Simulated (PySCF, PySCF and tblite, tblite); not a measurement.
# C8H13FS: telling isomers apart by computed NMR, part 3 of 4

PySCF and tblite. Atoms count from 0.

## (8) Shieldings, isomer B, conformer 2: PBE0/pcSseg-1 in chloroform

The job: settings as JSON, then the geometry in Å.

```
{"job": {"xc": "PBE0", "basis": "pcSseg-1", "solvent": "chloroform", "kind": "nmr", "pop": false}, "charge": 0, "multiplicity": 1}
C      2.817512    -1.126722    -0.145918
S      2.222076     0.581560    -0.330993
C      0.816134     0.463869     0.777071
C     -0.319812     1.442045     0.673773
C     -0.330467     2.586918    -0.298534
F     -0.876552     1.798863     1.884274
C     -0.527710     0.020578     0.259681
C     -1.431905    -1.019560     0.901271
C     -1.716232    -1.591766    -0.499552
C     -0.855605    -0.484011    -1.135177
H      3.135140    -1.288501     0.880445
H      2.024877    -1.818397    -0.413969
H      3.660388    -1.241954    -0.818800
H      1.098802     0.151562     1.775654
H     -1.356339     2.875522    -0.520929
H      0.187553     3.439815     0.135172
H      0.175009     2.294391    -1.213645
H     -0.929036    -1.698554     1.588613
H     -2.297826    -0.591263     1.403280
H     -2.763062    -1.573284    -0.791515
H     -1.326635    -2.595892    -0.651077
H      0.004779    -0.825217    -1.709059
H     -1.415840     0.226984    -1.739985
```

The log of the run:

```text
coarse grid: 19464 points
cycle   1  E = -809.8493168075  dE =  1.391e+00  |g| = 5.527e-01  |ddm| = 4.437e+00
cycle   2  E = -809.8279124459  dE =  2.140e-02  |g| = 6.911e-01  |ddm| = 9.396e-01
cycle   3  E = -809.9125099546  dE = -8.460e-02  |g| = 7.718e-02  |ddm| = 5.340e-01
cycle   4  E = -809.9135490758  dE = -1.039e-03  |g| = 3.147e-02  |ddm| = 1.021e-01
cycle   5  E = -809.9137670765  dE = -2.180e-04  |g| = 7.222e-03  |ddm| = 3.939e-02
cycle   6  E = -809.9137781774  dE = -1.110e-05  |g| = 2.639e-03  |ddm| = 1.111e-02
cycle   7  E = -809.9137796902  dE = -1.513e-06  |g| = 5.095e-04  |ddm| = 3.031e-03
final grid: 182856 points
cycle   8  E = -809.9847354194  dE = -6.473e-05  |g| = 1.127e-02  |ddm| = 5.215e-02
cycle   9  E = -809.9847179952  dE =  1.742e-05  |g| = 1.447e-02  |ddm| = 2.437e-02
cycle  10  E = -809.9847664474  dE = -4.845e-05  |g| = 1.429e-03  |ddm| = 1.404e-02
cycle  11  E = -809.9847667965  dE = -3.492e-07  |g| = 2.579e-04  |ddm| = 1.379e-03
cycle  12  E = -809.9847668075  dE = -1.093e-08  |g| = 8.163e-05  |ddm| = 2.644e-04
cycle  13  E = -809.9847668089  dE = -1.464e-09  |g| = 2.815e-05  |ddm| = 1.176e-04
cycle  14  E = -809.9847668091  dE = -1.908e-10  |g| = 4.681e-06  |ddm| = 3.185e-05
converged SCF energy = -809.9847668091

GIAO shielding tensors (ppm)
atom      isotropic    diamagn.    paramagn.     s11        s22        s33       span
  0 C      166.295     251.382     -85.087    149.316    161.498    188.073     38.757
  1 S      575.756    1057.920    -482.164    438.003    506.980    782.283    344.281
  2 C      144.081     254.555    -110.473    118.763    130.745    182.736     63.972
  3 C      101.091     249.884    -148.793     62.682     66.767    173.823    111.140
  4 C      169.948     250.272     -80.324    152.720    169.531    187.592     34.872
  5 F      372.743     475.227    -102.484    320.326    366.559    431.345    111.019
  6 C      154.669     252.664     -97.995    122.522    143.465    198.021     75.498
  7 C      162.082     246.876     -84.795    143.997    160.580    181.668     37.671
  8 C      172.140     254.177     -82.037    165.512    168.421    182.487     16.975
  9 C      165.529     246.637     -81.108    153.661    161.101    181.825     28.164
 10 H       29.288      29.908      -0.620     24.087     26.761     37.017     12.929
 11 H       29.446      32.233      -2.786     23.000     29.662     35.676     12.676
 12 H       29.695      28.745       0.949     24.421     25.916     38.747     14.326
 13 H       29.636      34.040      -4.404     22.864     29.660     36.383     13.519
 14 H       29.936      29.732       0.204     25.196     27.536     37.076     11.880
 15 H       29.835      28.785       1.050     25.389     27.281     36.836     11.447
 16 H       30.947      31.477      -0.530     25.720     31.627     35.495      9.775
 17 H       29.610      31.185      -1.576     25.606     27.484     35.740     10.134
 18 H       29.121      30.767      -1.646     24.985     27.488     34.891      9.906
 19 H       29.577      29.855      -0.277     25.826     26.283     36.623     10.797
 20 H       29.516      30.570      -1.054     25.663     26.923     35.962     10.299
 21 H       29.682      31.361      -1.679     25.464     29.511     34.072      8.609
 22 H       29.682      31.290      -1.608     25.289     28.619     35.138      9.849
```

Wall time 52 s (1 thread of AMD EPYC 7B13, shared host); peak memory 1.4 GiB.

This run: HOMO -6.40 eV, LUMO 0.84 eV; dipole 2.56 D.

## (9) Averages, isomer B: properties at PBE0/pcSseg-1 in chloroform

The job: settings as JSON, then the geometry in Å.

```
{"job": {"study": "conf", "smiles": "CS[C@@H]1C2(CCC2)[C@@]1(C)F", "search": {"seed": 9134, "n_embed": 60, "ff_keep": 14, "window": 2.5, "nmax": 3, "temps": [250, 298.15, 350], "t_ref": 298.15, "order": 0.001}, "level": {"nmr": {"xc": "PBE0", "basis": "pcSseg-1", "solvent": "chloroform"}}, "kind": "conf"}, "charge": 0, "multiplicity": 1}
C      2.817512    -1.126722    -0.145918
S      2.222076     0.581560    -0.330993
C      0.816134     0.463869     0.777071
C     -0.319812     1.442045     0.673773
C     -0.330467     2.586918    -0.298534
F     -0.876552     1.798863     1.884274
C     -0.527710     0.020578     0.259681
C     -1.431905    -1.019560     0.901271
C     -1.716232    -1.591766    -0.499552
C     -0.855605    -0.484011    -1.135177
H      3.135140    -1.288501     0.880445
H      2.024877    -1.818397    -0.413969
H      3.660388    -1.241954    -0.818800
H      1.098802     0.151562     1.775654
H     -1.356339     2.875522    -0.520929
H      0.187553     3.439815     0.135172
H      0.175009     2.294391    -1.213645
H     -0.929036    -1.698554     1.588613
H     -2.297826    -0.591263     1.403280
H     -2.763062    -1.573284    -0.791515
H     -1.326635    -2.595892    -0.651077
H      0.004779    -0.825217    -1.709059
H     -1.415840     0.226984    -1.739985
```

The log of the run:

```text
conformer  sym    E(xTB)   E(DFT)   G(298.15 K)  weight  dipole/D
    1     C1      0.000    0.176    0.173   0.4274    0.530
    2     C1      0.309    0.000    0.000   0.5726    2.561

mean shielding (ppm) by class
class atoms           250 K   298.15 K      350 K
  0 C  0            166.277    166.276    166.276
  1 S  1            571.384    571.256     571.16
  2 C  2            144.276    144.282    144.286
  3 C  3            100.168    100.141    100.121
  4 C  4            170.871    170.898    170.919
  5 F  5            374.255    374.299    374.332
  6 C  6            155.201    155.216    155.228
  7 C  7            162.052    162.051     162.05
  8 C  8            171.978    171.973    171.969
  9 C  9            165.116    165.104    165.095
 10 H  10,11,12      29.467     29.467     29.466
 11 H  13            29.613     29.613     29.612
 12 H  14,15,16      30.126     30.123      30.12
 13 H  17            29.547     29.545     29.544
 14 H  18            29.118     29.118     29.118
 15 H  19            29.595     29.595     29.596
 16 H  20            29.507     29.507     29.507
 17 H  21            29.746     29.748     29.749
 18 H  22            29.669     29.669     29.669
```

The search (ETKDG and KDG, MMFF94s, GFN2-xTB) embedded 60 structures, kept 5 distinct ones after the force field and 2 after xTB; 2 were carried on (window 2.5 kcal/mol at the search's own energies). Energies: PBE0/pcSseg-1 in chloroform with D3(BJ).

The conformers at 298 K:

```csv
no.,group,mirror pair,ΔE xTB,ΔE DFT,ΔG,weight (%),μ (D),C0–S1–C2–C3 (°),"A, B, C (GHz)"
1,C1,no,0.00,0.18,0.17,42.7,0.53,84,"1.61, 0.87, 0.71"
2,C1,no,0.31,0.00,0.00,57.3,2.56,-159,"1.32, 1.01, 0.73"
```

Energies in kcal/mol. ΔG holds xTB vibrations and rotation, symmetry numbers and mirror pairs.

Weights (%) by temperature:

```csv
no.,250 K,298 K,350 K
2,58.5,57.3,56.3
1,41.5,42.7,43.7
```

Other ways of weighting, at the same temperature:

```csv
scheme,2,1,mean μ (D)
DFT free energy,57,43,1.69
"DFT energy, symmetry counted",57,43,1.70
DFT energy alone,57,43,1.70
"xTB energy, symmetry counted",37,63,1.29
xTB free energy,37,63,1.28
lowest conformer only,100,0,2.56
equal weights,50,50,1.55
conformers found from three starts alone,0,100,0.53
```

Shifts against references run at the same level (¹H TMS 31.70, ¹³C TMS 187.6, ¹⁹F CFCl3 173.7 ppm of shielding), by class of atoms, at 298 K:

```csv
atoms,environment,no. 2,no. 1,average
C3,three-membered-ring carbon bearing a halogen,86.5,88.7,87.5
C2,three-membered-ring carbon,43.5,43.0,43.3
C6,three-membered-ring carbon,32.9,31.6,32.4
C7,sp3 CH2 in a ring,25.5,25.6,25.5
C9,sp3 CH2 in a ring,22.1,23.1,22.5
C0,methyl carbon bonded to S,21.3,21.3,21.3
C4,methyl carbon,17.6,15.4,16.7
C8,sp3 CH2 in a ring,15.5,15.8,15.6
H18,hydrogen on an sp3 CH2 in a ring,2.58,2.58,2.58
"H10, H11, H12",hydrogen on a methyl carbon bonded to S,2.22,2.24,2.23
H20,hydrogen on an sp3 CH2 in a ring,2.18,2.20,2.19
H17,hydrogen on an sp3 CH2 in a ring,2.09,2.24,2.15
H19,hydrogen on an sp3 CH2 in a ring,2.12,2.08,2.10
H13,hydrogen on a three-membered-ring carbon,2.06,2.12,2.09
H22,hydrogen on an sp3 CH2 in a ring,2.02,2.05,2.03
H21,hydrogen on an sp3 CH2 in a ring,2.02,1.86,1.95
"H14, H15, H16",hydrogen on a methyl carbon,1.46,1.73,1.57
S1,sulfide sulfur,576 (σ),565 (σ),571 (σ)
F5,fluorine on an sp3 carbon,-199.1,-202.7,-200.6
```

Effective distances for nuclear Overhauser effects, ⟨r⁻⁶⟩^(−1/6) over all pairs of two classes (Å): H17···H18 1.77; H19···H20 1.77; H21···H22 1.77; H17···H20 2.44; H19···H22 2.44; H18···H19 2.45; H20···H21 2.45; H13···H17 2.75.

## (10) Shieldings, isomer B, conformer 1: KT3/pcSseg-1 in acetone

The job: settings as JSON, then the geometry in Å.

```
{"job": {"xc": "KT3", "basis": "pcSseg-1", "solvent": "acetone", "grid": 1, "kind": "nmr", "pop": false}, "charge": 0, "multiplicity": 1}
C      3.339143    -0.071897    -0.511520
S      1.742618    -0.549567    -1.235345
C      0.766566    -0.565477     0.269309
C      0.158739     0.707758     0.802491
C      0.358729     2.049289     0.155902
F      0.144848     0.800060     2.179380
C     -0.718543    -0.346760     0.208597
C     -1.773690    -1.181430     0.916502
C     -2.648602    -1.095212    -0.347122
C     -1.581199    -0.225593    -1.036426
H      4.048634    -0.009851    -1.329609
H      3.242759     0.893090    -0.024031
H      3.653513    -0.830815     0.199351
H      1.131793    -1.281052     0.997018
H      0.538452     1.917761    -0.907383
H     -0.525445     2.668059     0.298602
H      1.209682     2.555672     0.608336
H     -1.448978    -2.185154     1.185200
H     -2.191101    -0.698766     1.798837
H     -3.604211    -0.598734    -0.198057
H     -2.818711    -2.053034    -0.831939
H     -1.130603    -0.662059    -1.926021
H     -1.899144     0.790698    -1.261992
```

The log of the run:

```text
final grid: 85192 points
cycle   1  E = -819.5989451385  dE =  1.095e+00  |g| = 7.597e-01  |ddm| = 4.492e+00
cycle   2  E = -819.4576788108  dE =  1.413e-01  |g| = 1.154e+00  |ddm| = 1.797e+00
cycle   3  E = -819.7219856350  dE = -2.643e-01  |g| = 1.440e-01  |ddm| = 1.136e+00
cycle   4  E = -819.7259966814  dE = -4.011e-03  |g| = 4.472e-02  |ddm| = 1.855e-01
cycle   5  E = -819.7264266237  dE = -4.299e-04  |g| = 1.216e-02  |ddm| = 6.386e-02
cycle   6  E = -819.7264581939  dE = -3.157e-05  |g| = 4.814e-03  |ddm| = 2.028e-02
cycle   7  E = -819.7264637801  dE = -5.586e-06  |g| = 9.935e-04  |ddm| = 5.852e-03
cycle   8  E = -819.7264640021  dE = -2.220e-07  |g| = 3.269e-04  |ddm| = 1.481e-03
cycle   9  E = -819.7264640284  dE = -2.627e-08  |g| = 7.303e-05  |ddm| = 4.372e-04
cycle  10  E = -819.7264640295  dE = -1.090e-09  |g| = 2.931e-05  |ddm| = 9.060e-05
cycle  11  E = -819.7264640297  dE = -1.962e-10  |g| = 1.267e-05  |ddm| = 3.995e-05
converged SCF energy = -819.7264640297

GIAO shielding tensors (ppm)
atom      isotropic    diamagn.    paramagn.     s11        s22        s33       span
  0 C      163.109     250.988     -87.879    147.825    156.213    185.289     37.465
  1 S      552.016    1061.517    -509.502    439.937    483.870    732.240    292.303
  2 C      141.738     255.808    -114.070    113.922    131.202    180.089     66.166
  3 C       97.123     249.141    -152.017     57.401     64.191    169.778    112.378
  4 C      169.750     250.753     -81.003    156.130    165.707    187.413     31.284
  5 F      360.494     477.568    -117.075    313.484    352.996    415.001    101.517
  6 C      151.459     254.303    -102.844    123.105    140.745    190.527     67.422
  7 C      156.683     247.418     -90.735    136.515    154.647    178.887     42.372
  8 C      166.258     256.490     -90.232    157.726    162.292    178.756     21.030
  9 C      159.079     247.544     -88.465    143.152    155.524    178.561     35.409
 10 H       29.675      28.549       1.126     24.677     26.075     38.273     13.597
 11 H       29.393      31.593      -2.200     22.938     29.646     35.594     12.657
 12 H       29.250      30.028      -0.778     24.307     26.835     36.609     12.303
 13 H       29.522      35.342      -5.820     23.191     29.754     35.621     12.431
 14 H       30.008      32.467      -2.459     25.261     30.676     34.088      8.827
 15 H       30.061      30.530      -0.468     25.286     28.378     36.520     11.234
 16 H       29.859      30.007      -0.148     25.436     28.024     36.117     10.680
 17 H       29.402      31.028      -1.627     25.551     27.569     35.085      9.534
 18 H       29.050      31.038      -1.988     25.189     27.765     34.195      9.007
 19 H       29.596      29.703      -0.107     26.175     26.669     35.944      9.769
 20 H       29.476      30.018      -0.543     26.140     26.719     35.568      9.428
 21 H       29.753      31.742      -1.989     25.002     30.165     34.091      9.089
 22 H       29.518      31.624      -2.107     25.281     29.244     34.027      8.745
```

It took 29 s on 1 thread of AMD EPYC 7B13, shared host; peak memory 1.3 GiB.

Key values: HOMO -5.20 eV, LUMO -0.11 eV; dipole 0.52 D.

## (11) Single-point energy, isomer B, conformer 1: HF/pcseg-1 in acetone

Changed since step 10:

```diff
@@ -1,2 +1,2 @@
-{"job": {"xc": "KT3", "basis": "pcSseg-1", "solvent": "acetone", "grid": 1, "kind": "nmr", "pop": false}, "charge": 0, "multiplicity": 1}
+{"job": {"xc": "HF", "basis": "pcseg-1", "solvent": "acetone", "kind": "sp"}, "charge": 0, "multiplicity": 1}
 C      3.339143    -0.071897    -0.511520
```

The log of the run:

```text
final grid: 182856 points
cycle   1  E = -807.1169089825  dE =  2.610e+00  |g| = 6.872e-01  |ddm| = 4.862e+00
cycle   2  E = -807.2396447951  dE = -1.227e-01  |g| = 3.544e-01  |ddm| = 9.585e-01
cycle   3  E = -807.2658070341  dE = -2.616e-02  |g| = 9.127e-02  |ddm| = 3.942e-01
cycle   4  E = -807.2684612473  dE = -2.654e-03  |g| = 1.994e-02  |ddm| = 1.515e-01
cycle   5  E = -807.2685760628  dE = -1.148e-04  |g| = 4.413e-03  |ddm| = 2.999e-02
cycle   6  E = -807.2685869439  dE = -1.088e-05  |g| = 1.149e-03  |ddm| = 1.342e-02
cycle   7  E = -807.2685879308  dE = -9.870e-07  |g| = 3.734e-04  |ddm| = 4.355e-03
cycle   8  E = -807.2685880256  dE = -9.477e-08  |g| = 1.253e-04  |ddm| = 1.246e-03
cycle   9  E = -807.2685880350  dE = -9.457e-09  |g| = 3.013e-05  |ddm| = 4.107e-04
cycle  10  E = -807.2685880357  dE = -6.537e-10  |g| = 1.085e-05  |ddm| = 1.081e-04
converged SCF energy = -807.2685880357
```

It took 7.8 s on 1 thread of AMD EPYC 7B13, shared host; peak memory 0.91 GiB.

Key values: HOMO -9.22 eV, LUMO 4.23 eV; dipole 0.77 D.

## (12) Shieldings, isomer B, conformer 2: KT3/pcSseg-1 in acetone

The job: settings as JSON, then the geometry in Å.

```
{"job": {"xc": "KT3", "basis": "pcSseg-1", "solvent": "acetone", "grid": 1, "kind": "nmr", "pop": false}, "charge": 0, "multiplicity": 1}
C      2.817512    -1.126722    -0.145918
S      2.222076     0.581560    -0.330993
C      0.816134     0.463869     0.777071
C     -0.319812     1.442045     0.673773
C     -0.330467     2.586918    -0.298534
F     -0.876552     1.798863     1.884274
C     -0.527710     0.020578     0.259681
C     -1.431905    -1.019560     0.901271
C     -1.716232    -1.591766    -0.499552
C     -0.855605    -0.484011    -1.135177
H      3.135140    -1.288501     0.880445
H      2.024877    -1.818397    -0.413969
H      3.660388    -1.241954    -0.818800
H      1.098802     0.151562     1.775654
H     -1.356339     2.875522    -0.520929
H      0.187553     3.439815     0.135172
H      0.175009     2.294391    -1.213645
H     -0.929036    -1.698554     1.588613
H     -2.297826    -0.591263     1.403280
H     -2.763062    -1.573284    -0.791515
H     -1.326635    -2.595892    -0.651077
H      0.004779    -0.825217    -1.709059
H     -1.415840     0.226984    -1.739985
```

The log of the run:

```text
final grid: 85192 points
cycle   1  E = -819.5981534584  dE =  1.096e+00  |g| = 7.626e-01  |ddm| = 4.504e+00
cycle   2  E = -819.4491216254  dE =  1.490e-01  |g| = 1.169e+00  |ddm| = 1.821e+00
cycle   3  E = -819.7219967001  dE = -2.729e-01  |g| = 1.463e-01  |ddm| = 1.160e+00
cycle   4  E = -819.7263344705  dE = -4.338e-03  |g| = 4.258e-02  |ddm| = 1.904e-01
cycle   5  E = -819.7267289231  dE = -3.945e-04  |g| = 1.238e-02  |ddm| = 6.057e-02
cycle   6  E = -819.7267608565  dE = -3.193e-05  |g| = 5.346e-03  |ddm| = 2.168e-02
cycle   7  E = -819.7267677221  dE = -6.866e-06  |g| = 9.569e-04  |ddm| = 6.550e-03
cycle   8  E = -819.7267679324  dE = -2.103e-07  |g| = 2.927e-04  |ddm| = 1.395e-03
cycle   9  E = -819.7267679527  dE = -2.028e-08  |g| = 6.405e-05  |ddm| = 4.088e-04
cycle  10  E = -819.7267679534  dE = -7.558e-10  |g| = 2.931e-05  |ddm| = 8.661e-05
converged SCF energy = -819.7267679534

GIAO shielding tensors (ppm)
atom      isotropic    diamagn.    paramagn.     s11        s22        s33       span
  0 C      163.194     251.093     -87.899    146.972    156.688    185.923     38.951
  1 S      564.342    1060.442    -496.100    429.778    507.330    755.919    326.140
  2 C      141.326     255.246    -113.920    118.121    126.617    179.239     61.118
  3 C       99.347     251.409    -152.061     62.477     65.677    169.889    107.412
  4 C      167.370     250.635     -83.265    151.152    165.587    185.373     34.221
  5 F      357.058     476.104    -119.046    302.006    351.768    417.399    115.393
  6 C      150.454     253.826    -103.372    120.143    137.492    193.728     73.585
  7 C      156.868     247.797     -90.930    137.655    155.408    177.540     39.884
  8 C      166.791     254.534     -87.742    159.831    162.088    178.455     18.625
  9 C      160.356     247.864     -87.508    146.652    156.506    177.912     31.260
 10 H       29.306      30.179      -0.872     24.322     26.835     36.763     12.440
 11 H       29.360      32.976      -3.616     23.169     29.439     35.471     12.303
 12 H       29.692      28.779       0.914     24.714     26.086     38.277     13.563
 13 H       29.559      34.717      -5.158     23.041     29.761     35.875     12.834
 14 H       29.999      29.947       0.053     25.524     27.752     36.723     11.199
 15 H       29.951      28.780       1.171     25.754     27.645     36.454     10.700
 16 H       30.855      32.280      -1.425     25.834     31.580     35.151      9.318
 17 H       29.542      31.740      -2.198     25.856     27.524     35.247      9.392
 18 H       29.068      31.040      -1.972     25.265     27.573     34.367      9.101
 19 H       29.563      29.752      -0.189     26.099     26.543     36.046      9.948
 20 H       29.479      30.879      -1.400     25.900     27.108     35.430      9.530
 21 H       29.583      32.219      -2.636     25.723     29.488     33.537      7.813
 22 H       29.583      31.762      -2.178     25.459     28.703     34.588      9.129
```

Wall time 30 s (1 thread of AMD EPYC 7B13, shared host); peak memory 1.3 GiB.

Key values: HOMO -5.27 eV, LUMO -0.16 eV; dipole 2.57 D.

## (13) Single-point energy, isomer B, conformer 2: HF/pcseg-1 in acetone

Changed since step 12:

```diff
@@ -1,2 +1,2 @@
-{"job": {"xc": "KT3", "basis": "pcSseg-1", "solvent": "acetone", "grid": 1, "kind": "nmr", "pop": false}, "charge": 0, "multiplicity": 1}
+{"job": {"xc": "HF", "basis": "pcseg-1", "solvent": "acetone", "kind": "sp"}, "charge": 0, "multiplicity": 1}
 C      2.817512    -1.126722    -0.145918
```

The log of the run:

```text
final grid: 182856 points
cycle   1  E = -807.1170284895  dE =  2.611e+00  |g| = 6.875e-01  |ddm| = 4.868e+00
cycle   2  E = -807.2404242141  dE = -1.234e-01  |g| = 3.521e-01  |ddm| = 9.597e-01
cycle   3  E = -807.2661765594  dE = -2.575e-02  |g| = 9.167e-02  |ddm| = 3.931e-01
cycle   4  E = -807.2688330828  dE = -2.657e-03  |g| = 2.031e-02  |ddm| = 1.530e-01
cycle   5  E = -807.2689520455  dE = -1.190e-04  |g| = 4.247e-03  |ddm| = 3.106e-02
cycle   6  E = -807.2689625077  dE = -1.046e-05  |g| = 1.137e-03  |ddm| = 1.368e-02
cycle   7  E = -807.2689634267  dE = -9.190e-07  |g| = 3.888e-04  |ddm| = 4.225e-03
cycle   8  E = -807.2689635251  dE = -9.837e-08  |g| = 1.320e-04  |ddm| = 1.270e-03
cycle   9  E = -807.2689635356  dE = -1.045e-08  |g| = 3.384e-05  |ddm| = 4.325e-04
cycle  10  E = -807.2689635363  dE = -7.494e-10  |g| = 1.224e-05  |ddm| = 1.139e-04
converged SCF energy = -807.2689635363
```

Wall time 7.6 s (1 thread of AMD EPYC 7B13, shared host); peak memory 0.91 GiB.

In short: HOMO -9.25 eV, LUMO 4.02 eV; dipole 3.11 D.

(Continued in part 4 of 4.)
